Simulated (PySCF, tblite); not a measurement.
# FGeH3Si (triplet): changes of charge, part 2 of 3

tblite 0.8.0 and PySCF 2.14.0. Atoms count from 0. Earlier steps stand in the parts before.

## 13. Single point (FGeH₃Si+ (doublet)): B3LYP-D3(BJ)/ma-def2-TZVP

Geometry: PBE0-D3(BJ)/ma-def2-SVP.

The job: settings as JSON, then the geometry in Å.

```
{"job": {"kind": "sp", "xc": "B3LYP", "basis": "ma-def2-TZVP", "d3": "d3bj", "grid": 2}, "charge": 1, "multiplicity": 2}
F      2.384195     0.388467     0.750969
Ge     1.642935    -0.819261    -0.225761
Si    -0.848700     0.042235    -0.157245
H     -0.597060     1.375798    -0.759828
H     -0.997565    -0.024685     1.318974
H     -1.577808    -0.958565    -0.970271
```

Output:

```text
coarse grid: 26544 points
cycle   1  E = -2467.8355000382  dE = -3.406e-01  |g| = 7.000e-01  |ddm| = 1.309e+00
cycle   2  E = -2466.4547096005  dE =  1.381e+00  |g| = 2.101e+00  |ddm| = 1.408e+00
cycle   3  E = -2467.9499169788  dE = -1.495e+00  |g| = 3.403e-01  |ddm| = 1.046e+00
cycle   4  E = -2467.9777639526  dE = -2.785e-02  |g| = 8.209e-02  |ddm| = 1.990e-01
cycle   5  E = -2467.9791631771  dE = -1.399e-03  |g| = 1.997e-02  |ddm| = 3.467e-02
cycle   6  E = -2467.9793280425  dE = -1.649e-04  |g| = 4.192e-03  |ddm| = 1.388e-02
cycle   7  E = -2467.9793365953  dE = -8.553e-06  |g| = 1.115e-03  |ddm| = 4.982e-03
final grid: 52688 points
cycle   8  E = -2467.9793705143  dE =  2.746e-07  |g| = 1.803e-03  |ddm| = 2.449e-03
cycle   9  E = -2467.9793671611  dE =  3.353e-06  |g| = 3.742e-03  |ddm| = 3.051e-03
cycle  10  E = -2467.9793717329  dE = -4.572e-06  |g| = 3.098e-04  |ddm| = 1.792e-03
cycle  11  E = -2467.9793717810  dE = -4.807e-08  |g| = 4.327e-05  |ddm| = 3.339e-04
cycle  12  E = -2467.9793717817  dE = -7.590e-10  |g| = 2.063e-05  |ddm| = 4.375e-05
converged SCF energy = -2467.9793717817
```

Run time: 12 s. Hardware: 1 thread of AMD EPYC, shared host.

## 14. Single point (FGeH₃Si (triplet)): B3LYP-D3(BJ)/ma-def2-TZVP in acetonitrile

Geometry: PBE0-D3(BJ)/ma-def2-SVP.

The job: settings as JSON, then the geometry in Å.

```
{"job": {"kind": "sp", "xc": "B3LYP", "basis": "ma-def2-TZVP", "d3": "d3bj", "grid": 2, "solvent": "acetonitrile"}, "charge": 0, "multiplicity": 3}
F      2.703881     0.315662     0.483398
Ge     1.549195    -0.751144    -0.347183
Si    -0.733730     0.022955    -0.068552
H     -0.890937     1.389885    -0.646210
H     -1.111501     0.014398     1.375193
H     -1.510936    -0.987763    -0.839806
```

Output:

```text
final grid: 52688 points
cycle   1  E = -2468.2422258803  dE = -5.363e-04  |g| = 2.636e-02  |ddm| = 8.327e-02
cycle   2  E = -2468.2416103552  dE =  6.155e-04  |g| = 5.311e-02  |ddm| = 3.732e-02
cycle   3  E = -2468.2424853087  dE = -8.750e-04  |g| = 2.122e-03  |ddm| = 2.214e-02
cycle   4  E = -2468.2424879011  dE = -2.592e-06  |g| = 1.215e-03  |ddm| = 3.590e-03
cycle   5  E = -2468.2424883873  dE = -4.862e-07  |g| = 2.965e-04  |ddm| = 1.118e-03
cycle   6  E = -2468.2424884452  dE = -5.796e-08  |g| = 1.214e-04  |ddm| = 5.240e-04
cycle   7  E = -2468.2424884523  dE = -7.045e-09  |g| = 2.865e-05  |ddm| = 1.385e-04
converged SCF energy = -2468.2424884523
```

Wall time 7.9 s (1 thread of AMD EPYC, shared host).

## 15. Single point (FGeH3Si+ (doublet)): B3LYP-D3(BJ)/ma-def2-TZVP in acetonitrile

Geometry: PBE0-D3(BJ)/ma-def2-SVP.

The job: settings as JSON, then the geometry in Å.

```
{"job": {"kind": "sp", "xc": "B3LYP", "basis": "ma-def2-TZVP", "d3": "d3bj", "grid": 2, "solvent": "acetonitrile"}, "charge": 1, "multiplicity": 2}
F      2.384195     0.388467     0.750969
Ge     1.642935    -0.819261    -0.225761
Si    -0.848700     0.042235    -0.157245
H     -0.597060     1.375798    -0.759828
H     -0.997565    -0.024685     1.318974
H     -1.577808    -0.958565    -0.970271
```

Output:

```text
final grid: 52688 points
cycle   1  E = -2468.0699385499  dE = -5.498e-04  |g| = 3.759e-02  |ddm| = 1.066e-01
cycle   2  E = -2468.0684941196  dE =  1.444e-03  |g| = 7.974e-02  |ddm| = 5.894e-02
cycle   3  E = -2468.0704620450  dE = -1.968e-03  |g| = 3.101e-03  |ddm| = 3.376e-02
cycle   4  E = -2468.0704681559  dE = -6.111e-06  |g| = 5.498e-04  |ddm| = 4.049e-03
cycle   5  E = -2468.0704682989  dE = -1.430e-07  |g| = 1.926e-04  |ddm| = 6.724e-04
cycle   6  E = -2468.0704683129  dE = -1.396e-08  |g| = 5.958e-05  |ddm| = 1.873e-04
cycle   7  E = -2468.0704683142  dE = -1.347e-09  |g| = 1.829e-05  |ddm| = 5.586e-05
converged SCF energy = -2468.0704683142
```

Wall time 7.9 s (1 thread of AMD EPYC, shared host).

## 16. Single point (FGeH3Si (triplet)): B3LYP-D3(BJ)/ma-def2-TZVP in dichloromethane

Geometry: PBE0-D3(BJ)/ma-def2-SVP.

The job: settings as JSON, then the geometry in Å.

```
{"job": {"kind": "sp", "xc": "B3LYP", "basis": "ma-def2-TZVP", "d3": "d3bj", "grid": 2, "solvent": "dichloromethane"}, "charge": 0, "multiplicity": 3}
F      2.703881     0.315662     0.483398
Ge     1.549195    -0.751144    -0.347183
Si    -0.733730     0.022955    -0.068552
H     -0.890937     1.389885    -0.646210
H     -1.111501     0.014398     1.375193
H     -1.510936    -0.987763    -0.839806
```

Output:

```text
final grid: 52688 points
cycle   1  E = -2468.2416586816  dE = -4.031e-04  |g| = 2.380e-02  |ddm| = 7.463e-02
cycle   2  E = -2468.2411383680  dE =  5.203e-04  |g| = 4.849e-02  |ddm| = 3.434e-02
cycle   3  E = -2468.2418720717  dE = -7.337e-04  |g| = 2.029e-03  |ddm| = 2.032e-02
cycle   4  E = -2468.2418744372  dE = -2.366e-06  |g| = 1.073e-03  |ddm| = 3.261e-03
cycle   5  E = -2468.2418747997  dE = -3.625e-07  |g| = 2.462e-04  |ddm| = 9.221e-04
cycle   6  E = -2468.2418748409  dE = -4.114e-08  |g| = 1.077e-04  |ddm| = 4.252e-04
cycle   7  E = -2468.2418748464  dE = -5.573e-09  |g| = 2.684e-05  |ddm| = 1.218e-04
converged SCF energy = -2468.2418748464
```

Wall time 8.2 s (1 thread of AMD EPYC, shared host).

## 17. Single point (FGeH3Si+ (doublet)): B3LYP-D3(BJ)/ma-def2-TZVP in dichloromethane

Geometry: PBE0-D3(BJ)/ma-def2-SVP.

The job: settings as JSON, then the geometry in Å.

```
{"job": {"kind": "sp", "xc": "B3LYP", "basis": "ma-def2-TZVP", "d3": "d3bj", "grid": 2, "solvent": "dichloromethane"}, "charge": 1, "multiplicity": 2}
F      2.384195     0.388467     0.750969
Ge     1.642935    -0.819261    -0.225761
Si    -0.848700     0.042235    -0.157245
H     -0.597060     1.375798    -0.759828
H     -0.997565    -0.024685     1.318974
H     -1.577808    -0.958565    -0.970271
```

Output:

```text
final grid: 52688 points
cycle   1  E = -2468.0619191909  dE = -3.973e-04  |g| = 3.384e-02  |ddm| = 9.453e-02
cycle   2  E = -2468.0607090339  dE =  1.210e-03  |g| = 7.255e-02  |ddm| = 5.383e-02
cycle   3  E = -2468.0623481203  dE = -1.639e-03  |g| = 2.915e-03  |ddm| = 3.093e-02
cycle   4  E = -2468.0623535322  dE = -5.412e-06  |g| = 5.068e-04  |ddm| = 3.700e-03
cycle   5  E = -2468.0623536513  dE = -1.191e-07  |g| = 1.582e-04  |ddm| = 5.833e-04
cycle   6  E = -2468.0623536612  dE = -9.897e-09  |g| = 5.158e-05  |ddm| = 1.578e-04
converged SCF energy = -2468.0623536612
```

It took 11 s on 1 thread of AMD EPYC, shared host.

## 18. Single point (FGeH3Si+ (quartet)): B3LYP-D3(BJ)/ma-def2-TZVP

Geometry: PBE0-D3(BJ)/ma-def2-SVP, that of another charge or spin state.

The job: settings as JSON, then the geometry in Å.

```
{"job": {"kind": "sp", "xc": "B3LYP", "basis": "ma-def2-TZVP", "d3": "d3bj", "grid": 2}, "charge": 1, "multiplicity": 4}
F      2.703881     0.315662     0.483398
Ge     1.549195    -0.751144    -0.347183
Si    -0.733730     0.022955    -0.068552
H     -0.890937     1.389885    -0.646210
H     -1.111501     0.014398     1.375193
H     -1.510936    -0.987763    -0.839806
```

Output:

```text
coarse grid: 26544 points
cycle   1  E = -2467.5994101737  dE = -8.383e-02  |g| = 7.034e-01  |ddm| = 1.418e+00
cycle   2  E = -2464.8646264976  dE =  2.735e+00  |g| = 2.506e+00  |ddm| = 1.629e+00
cycle   3  E = -2467.7192459577  dE = -2.855e+00  |g| = 4.279e-01  |ddm| = 1.400e+00
cycle   4  E = -2467.6979903619  dE =  2.126e-02  |g| = 4.263e-01  |ddm| = 5.907e-01
cycle   5  E = -2467.7841585299  dE = -8.617e-02  |g| = 4.071e-02  |ddm| = 3.384e-01
cycle   6  E = -2467.7807728488  dE =  3.386e-03  |g| = 1.014e-01  |ddm| = 1.993e-01
cycle   7  E = -2467.7876902616  dE = -6.917e-03  |g| = 3.858e-02  |ddm| = 7.913e-02
cycle   8  E = -2467.7890416782  dE = -1.351e-03  |g| = 2.056e-02  |ddm| = 6.823e-02
cycle   9  E = -2467.7894657339  dE = -4.241e-04  |g| = 9.818e-03  |ddm| = 4.223e-02
cycle  10  E = -2467.7895831178  dE = -1.174e-04  |g| = 3.001e-03  |ddm| = 2.656e-02
cycle  11  E = -2467.7895945641  dE = -1.145e-05  |g| = 7.167e-04  |ddm| = 7.759e-03
cycle  12  E = -2467.7895965948  dE = -2.031e-06  |g| = 3.746e-04  |ddm| = 2.801e-03
final grid: 52688 points
cycle  13  E = -2467.7896970257  dE = -2.091e-06  |g| = 3.862e-04  |ddm| = 2.985e-03
cycle  14  E = -2467.7896991979  dE = -2.172e-06  |g| = 5.413e-04  |ddm| = 3.215e-03
cycle  15  E = -2467.7897001669  dE = -9.690e-07  |g| = 3.846e-04  |ddm| = 1.196e-03
cycle  16  E = -2467.7897003929  dE = -2.261e-07  |g| = 3.719e-04  |ddm| = 2.840e-04
cycle  17  E = -2467.7896963994  dE =  3.994e-06  |g| = 3.393e-04  |ddm| = 5.409e-03
cycle  18  E = -2467.7896847379  dE =  1.166e-05  |g| = 6.652e-04  |ddm| = 2.627e-02
cycle  19  E = -2467.7896847746  dE = -3.669e-08  |g| = 6.779e-04  |ddm| = 3.138e-04
cycle  20  E = -2467.7896847485  dE =  2.613e-08  |g| = 3.080e-04  |ddm| = 2.829e-03
cycle  21  E = -2467.7896846650  dE =  8.345e-08  |g| = 2.604e-04  |ddm| = 2.788e-03
cycle  22  E = -2467.7896846636  dE =  1.394e-09  |g| = 8.411e-05  |ddm| = 1.568e-03
converged SCF energy = -2467.7896846636
```

It took 21 s on 1 thread of AMD EPYC, shared host.

## 19. Single point (FGeH₃Si− (doublet)): B3LYP-D3(BJ)/ma-def2-TZVP

Geometry: PBE0-D3(BJ)/ma-def2-SVP, that of another charge or spin state.

The job: settings as JSON, then the geometry in Å.

```
{"job": {"kind": "sp", "xc": "B3LYP", "basis": "ma-def2-TZVP", "d3": "d3bj", "grid": 2}, "charge": -1, "multiplicity": 2}
F      2.703881     0.315662     0.483398
Ge     1.549195    -0.751144    -0.347183
Si    -0.733730     0.022955    -0.068552
H     -0.890937     1.389885    -0.646210
H     -1.111501     0.014398     1.375193
H     -1.510936    -0.987763    -0.839806
```

Output:

```text
coarse grid: 26544 points
cycle   1  E = -2468.2191791789  dE = -7.036e-01  |g| = 6.353e-01  |ddm| = 1.401e+00
cycle   2  E = -2467.8038209928  dE =  4.154e-01  |g| = 1.307e+00  |ddm| = 1.215e+00
cycle   3  E = -2468.3154285628  dE = -5.116e-01  |g| = 2.042e-01  |ddm| = 7.986e-01
cycle   4  E = -2468.3269682581  dE = -1.154e-02  |g| = 3.866e-02  |ddm| = 1.310e-01
cycle   5  E = -2468.3272475164  dE = -2.793e-04  |g| = 1.142e-02  |ddm| = 5.110e-02
cycle   6  E = -2468.3273059182  dE = -5.840e-05  |g| = 3.543e-03  |ddm| = 2.851e-02
cycle   7  E = -2468.3273146182  dE = -8.700e-06  |g| = 5.065e-04  |ddm| = 8.687e-03
final grid: 52688 points
cycle   8  E = -2468.3274108327  dE = -2.193e-07  |g| = 5.985e-04  |ddm| = 2.170e-03
cycle   9  E = -2468.3274106480  dE =  1.847e-07  |g| = 1.022e-03  |ddm| = 1.682e-03
cycle  10  E = -2468.3274110018  dE = -3.538e-07  |g| = 1.188e-04  |ddm| = 7.528e-04
cycle  11  E = -2468.3274110097  dE = -7.866e-09  |g| = 3.781e-05  |ddm| = 2.078e-04
converged SCF energy = -2468.3274110097
```

Wall time 12 s (1 thread of AMD EPYC, shared host).

## 20. Relaxing the molecule with GFN2-xTB

This step treats FGeH3Si− (doublet), labelled `[F][Ge-][SiH3]` (the label fixes atoms and charge, not where charge and spin sit).

The job: settings as JSON, then the geometry in Å.

```
{"job": {"kind": "relax", "xc": "GFN2-xTB", "basis": "xTB"}, "charge": -1, "multiplicity": 2}
F      2.720100     0.309500     0.478100
Ge     1.538500    -0.742500    -0.370200
Si    -0.716300     0.015300    -0.065400
H     -0.893400     1.404500    -0.666800
H     -1.114700     0.010600     1.386500
H     -1.521900    -0.989500    -0.848600
```

Output:

```text
step      E/eV     max force
  0    -275.34247    2.689
  1    -275.55137    1.824
  2    -275.82006    0.928
  3    -275.85894    0.866
  4    -275.90841    0.604
  5    -275.92771    0.490
  6    -275.94569    0.384
  7    -275.95604    0.367
  8    -275.96013    0.204
  9    -275.96140    0.061
 10    -275.96166    0.049
 11    -275.96189    0.051
 12    -275.96221    0.058
 13    -275.96250    0.059
 14    -275.96276    0.053
 15    -275.96296    0.045
 16    -275.96307    0.027
 17    -275.96312    0.024
 18    -275.96314    0.020
 19    -275.96316    0.014
 20    -275.96317    0.008
```

Along the way:

```csv
step,energy from step 0 (eV),largest force (eV/Å)
0,0.0000,2.6887
1,-0.2089,1.8243
2,-0.4776,0.9277
3,-0.5165,0.8656
4,-0.5659,0.6040
5,-0.5852,0.4896
6,-0.6032,0.3844
7,-0.6136,0.3673
8,-0.6177,0.2038
9,-0.6189,0.0611
10,-0.6192,0.0492
11,-0.6194,0.0511
12,-0.6197,0.0581
13,-0.6200,0.0592
14,-0.6203,0.0530
15,-0.6205,0.0446
16,-0.6206,0.0274
17,-0.6207,0.0237
18,-0.6207,0.0203
19,-0.6207,0.0137
20,-0.6207,0.0082
```

Close pairs (by a distance rule), those that changed most:

```csv
bond,before (Å),after (Å),change (Å)
F0–Ge1,1.795,2.007,+0.212
Ge1–Si2,2.398,2.318,-0.080
Si2–H3,1.524,1.509,-0.015
Si2–H5,1.507,1.511,+0.004
Si2–H4,1.506,1.509,+0.004
```

The next job starts from the end point, and lists it.

## 21. Infrared spectrum with GFN2-xTB

The job: settings as JSON, then the geometry in Å.

```
{"job": {"kind": "ir", "xc": "GFN2-xTB", "basis": "xTB"}, "charge": -1, "multiplicity": 2}
F      2.697405     0.385827     0.528688
Ge     1.553798    -0.917556    -0.482590
Si    -0.528597     0.010420    -0.062924
H     -1.010003     1.347023    -0.572183
H     -1.202973     0.081576     1.285271
H     -1.497413    -0.899316    -0.782571
```

Output:

```text
mode    cm-1     km/mol
  1     129.6     11.92
  2     135.2      3.38
  3     327.0    151.34
  4     363.5     26.71
  5     376.4     43.00
  6     410.7     25.49
  7     848.9    190.88
  8     892.5    683.32
  9     945.7    447.02
 10    1712.6    840.21
 11    1722.8   1036.72
 12    1829.3    602.79
ZPE 57.984  H(298)-E 75.479  G(298)-E -22.036 kJ/mol  S 327.07 J/(mol K)
```

The strongest bands and the atoms that carry them (share of the mass-weighted mode):

```csv
cm⁻¹,km/mol,atoms
327,151.3,"F0 71 %, Ge1 16 %"
376,43.0,"H4 42 %, H3 42 %, Si2 11 %"
849,190.9,"H5 56 %, H3 21 %, H4 20 %"
892,683.3,"H5 45 %, H4 24 %, H3 23 %"
946,447.0,"H4 48 %, H3 48 %"
1713,840.2,"H3 49 %, H4 48 %"
1723,1036.7,H5 84 %
1829,602.8,"H4 43 %, H3 42 %, H5 13 %"
```

## 22. Geometry optimisation at PBE0-D3(BJ)/ma-def2-SVP

This step treats FGeH₃Si− (doublet), labelled `[F][Ge-][SiH3]` (the label fixes atoms and charge, not where charge and spin sit).

Settings changed since step 21:

```diff
@@ -1,2 +1,2 @@
-{"job": {"kind": "ir", "xc": "GFN2-xTB", "basis": "xTB"}, "charge": -1, "multiplicity": 2}
+{"job": {"xc": "PBE0", "basis": "ma-def2-SVP", "d3": "d3bj", "grid": 1, "kind": "geom"}, "charge": -1, "multiplicity": 2}
 F      2.697405     0.385827     0.528688
```

Output:

```text
step   0  E = -2467.28928246  max force = 0.040094
step   1  E = -2467.29715067  max force = 0.015249
step   2  E = -2467.29839806  max force = 0.007394
step   3  E = -2467.29868271  max force = 0.000847
step   4  E = -2467.29869204  max force = 0.000301
optimisation converged
```

Run time: 39 s. Hardware: 1 thread of AMD EPYC, shared host.

Along the way:

```csv
step,energy from step 0 (eV),largest force component (eV/Å)
0,0.0000,2.0617
1,-0.2141,0.7841
2,-0.2480,0.3802
3,-0.2558,0.0436
4,-0.2560,0.0155
```

Close pairs (by a distance rule), those that changed most:

```csv
bond,before (Å),after (Å),change (Å)
Ge1–Si2,2.318,2.479,+0.160
F0–Ge1,2.007,1.869,-0.138
Si2–H4,1.509,1.520,+0.011
Si2–H3,1.509,1.520,+0.011
Si2–H5,1.511,1.520,+0.009
```

The next job starts from the end point, and lists it.

```csv
at the end point,value
point group (found at 0.08 Å tolerance),Cs
"rotational constants (GHz, main isotopes)","9.365, 3.033, 2.351"
⟨S²⟩,0.754
```

## 23. Harmonic vibrations (FGeH₃Si− (doublet), [F][Ge-][SiH3]): PBE0-D3(BJ)/ma-def2-SVP

The job: settings as JSON, then the geometry in Å.

```
{"job": {"xc": "PBE0", "basis": "ma-def2-SVP", "d3": "d3bj", "grid": 2, "kind": "hessian"}, "charge": -1, "multiplicity": 2}
F      2.563851     0.427300     0.534617
Ge     1.696451    -0.901587    -0.453071
Si    -0.589532    -0.016674    -0.086617
H     -0.932598     1.368242    -0.610296
H     -1.135237     0.039751     1.330791
H     -1.590606    -0.909073    -0.801756
```

Output:

```text
coarse grid: 26544 points
cycle   1  E = -2467.2211508186  dE = -8.818e-01  |g| = 4.451e-01  |ddm| = 1.626e+00
cycle   2  E = -2466.9563001855  dE =  2.649e-01  |g| = 9.814e-01  |ddm| = 1.008e+00
cycle   3  E = -2467.2970340565  dE = -3.407e-01  |g| = 6.565e-02  |ddm| = 6.730e-01
cycle   4  E = -2467.2983941732  dE = -1.360e-03  |g| = 2.821e-02  |ddm| = 8.692e-02
cycle   5  E = -2467.2986742469  dE = -2.801e-04  |g| = 4.923e-03  |ddm| = 4.053e-02
cycle   6  E = -2467.2986898566  dE = -1.561e-05  |g| = 1.406e-03  |ddm| = 1.548e-02
cycle   7  E = -2467.2986917989  dE = -1.942e-06  |g| = 3.918e-04  |ddm| = 4.673e-03
final grid: 52688 points
cycle   8  E = -2467.2986420992  dE = -1.947e-07  |g| = 3.670e-04  |ddm| = 1.674e-03
cycle   9  E = -2467.2986420956  dE =  3.546e-09  |g| = 4.860e-04  |ddm| = 1.082e-03
cycle  10  E = -2467.2986421962  dE = -1.006e-07  |g| = 9.441e-05  |ddm| = 4.579e-04
cycle  11  E = -2467.2986422022  dE = -6.037e-09  |g| = 2.993e-05  |ddm| = 1.556e-04
cycle  12  E = -2467.2986422050  dE = -2.787e-09  |g| = 1.068e-05  |ddm| = 2.102e-04
cycle  13  E = -2467.2986422052  dE = -2.192e-10  |g| = 3.002e-06  |ddm| = 5.992e-05
cycle  14  E = -2467.2986422053  dE = -3.638e-11  |g| = 1.384e-06  |ddm| = 2.537e-05
converged SCF energy = -2467.2986422053

mode    cm-1
  1     113.7
  2     121.2
  3     280.6
  4     388.3
  5     441.5
  6     510.5
  7     870.7
  8     926.1
  9     954.6
 10    2066.5
 11    2080.1
 12    2085.8
ZPE 64.835  H(298)-E 82.132  G(298)-E -15.310 kJ/mol  S 326.82 J/(mol K)
```

Run time: 3.3 min. Hardware: 1 thread of AMD EPYC, shared host; peak memory 1.3 GiB.

Zero-point energy 64.83 kJ/mol (xTB gave 57.98).

## 24. Single point (FGeH₃Si (triplet)): B3LYP-D3(BJ)/ma-def2-TZVP

Geometry: PBE0-D3(BJ)/ma-def2-SVP, that of another charge or spin state.

The job: settings as JSON, then the geometry in Å.

```
{"job": {"kind": "sp", "xc": "B3LYP", "basis": "ma-def2-TZVP", "d3": "d3bj", "grid": 2}, "charge": 0, "multiplicity": 3}
F      2.563851     0.427300     0.534617
Ge     1.696451    -0.901587    -0.453071
Si    -0.589532    -0.016674    -0.086617
H     -0.932598     1.368242    -0.610296
H     -1.135237     0.039751     1.330791
H     -1.590606    -0.909073    -0.801756
```

Output:

```text
coarse grid: 26544 points
cycle   1  E = -2468.0913956909  dE = -6.782e-01  |g| = 6.925e-01  |ddm| = 1.356e+00
cycle   2  E = -2466.4263694335  dE =  1.665e+00  |g| = 2.157e+00  |ddm| = 1.352e+00
cycle   3  E = -2468.1923731541  dE = -1.766e+00  |g| = 3.388e-01  |ddm| = 1.121e+00
cycle   4  E = -2468.2235227256  dE = -3.115e-02  |g| = 8.602e-02  |ddm| = 2.128e-01
cycle   5  E = -2468.2249180131  dE = -1.395e-03  |g| = 2.360e-02  |ddm| = 5.979e-02
cycle   6  E = -2468.2251858982  dE = -2.679e-04  |g| = 6.547e-03  |ddm| = 2.181e-02
cycle   7  E = -2468.2252112167  dE = -2.532e-05  |g| = 1.804e-03  |ddm| = 9.484e-03
cycle   8  E = -2468.2252146877  dE = -3.471e-06  |g| = 8.352e-04  |ddm| = 3.689e-03
final grid: 52688 points
cycle   9  E = -2468.2252559975  dE = -1.074e-07  |g| = 1.296e-03  |ddm| = 2.082e-03
cycle  10  E = -2468.2252543937  dE =  1.604e-06  |g| = 2.635e-03  |ddm| = 2.412e-03
cycle  11  E = -2468.2252566724  dE = -2.279e-06  |g| = 2.578e-04  |ddm| = 1.363e-03
cycle  12  E = -2468.2252567142  dE = -4.179e-08  |g| = 4.792e-05  |ddm| = 2.975e-04
cycle  13  E = -2468.2252567177  dE = -3.452e-09  |g| = 3.201e-05  |ddm| = 1.109e-04
converged SCF energy = -2468.2252567177
```

Wall time 15 s (1 thread of AMD EPYC, shared host).

## 25. Single point (FGeH₃Si− (doublet), [F][Ge-][SiH3]): B3LYP-D3(BJ)/ma-def2-TZVP

Geometry: PBE0-D3(BJ)/ma-def2-SVP.

The job: settings as JSON, then the geometry in Å.

```
{"job": {"kind": "sp", "xc": "B3LYP", "basis": "ma-def2-TZVP", "d3": "d3bj", "grid": 2}, "charge": -1, "multiplicity": 2}
F      2.563851     0.427300     0.534617
Ge     1.696451    -0.901587    -0.453071
Si    -0.589532    -0.016674    -0.086617
H     -0.932598     1.368242    -0.610296
H     -1.135237     0.039751     1.330791
H     -1.590606    -0.909073    -0.801756
```

Output:

```text
coarse grid: 26544 points
cycle   1  E = -2468.2238420585  dE = -8.106e-01  |g| = 6.574e-01  |ddm| = 1.344e+00
cycle   2  E = -2467.5828595354  dE =  6.410e-01  |g| = 1.531e+00  |ddm| = 1.121e+00
cycle   3  E = -2468.3269801684  dE = -7.441e-01  |g| = 2.256e-01  |ddm| = 8.254e-01
cycle   4  E = -2468.3404146317  dE = -1.343e-02  |g| = 5.725e-02  |ddm| = 1.463e-01
cycle   5  E = -2468.3410848149  dE = -6.702e-04  |g| = 1.474e-02  |ddm| = 6.155e-02
cycle   6  E = -2468.3411862096  dE = -1.014e-04  |g| = 3.984e-03  |ddm| = 2.818e-02
cycle   7  E = -2468.3411963663  dE = -1.016e-05  |g| = 6.442e-04  |ddm| = 8.223e-03
cycle   8  E = -2468.3411967807  dE = -4.143e-07  |g| = 2.173e-04  |ddm| = 1.339e-03
final grid: 52688 points
cycle   9  E = -2468.3412363272  dE = -1.796e-07  |g| = 3.796e-04  |ddm| = 9.036e-04
cycle  10  E = -2468.3412361925  dE =  1.347e-07  |g| = 7.670e-04  |ddm| = 5.306e-04
cycle  11  E = -2468.3412363760  dE = -1.834e-07  |g| = 2.179e-05  |ddm| = 3.380e-04
cycle  12  E = -2468.3412363764  dE = -4.088e-10  |g| = 9.691e-06  |ddm| = 4.359e-05
converged SCF energy = -2468.3412363764
```

It took 9.9 s on 1 thread of AMD EPYC, shared host.

[end of part 2 of 3]
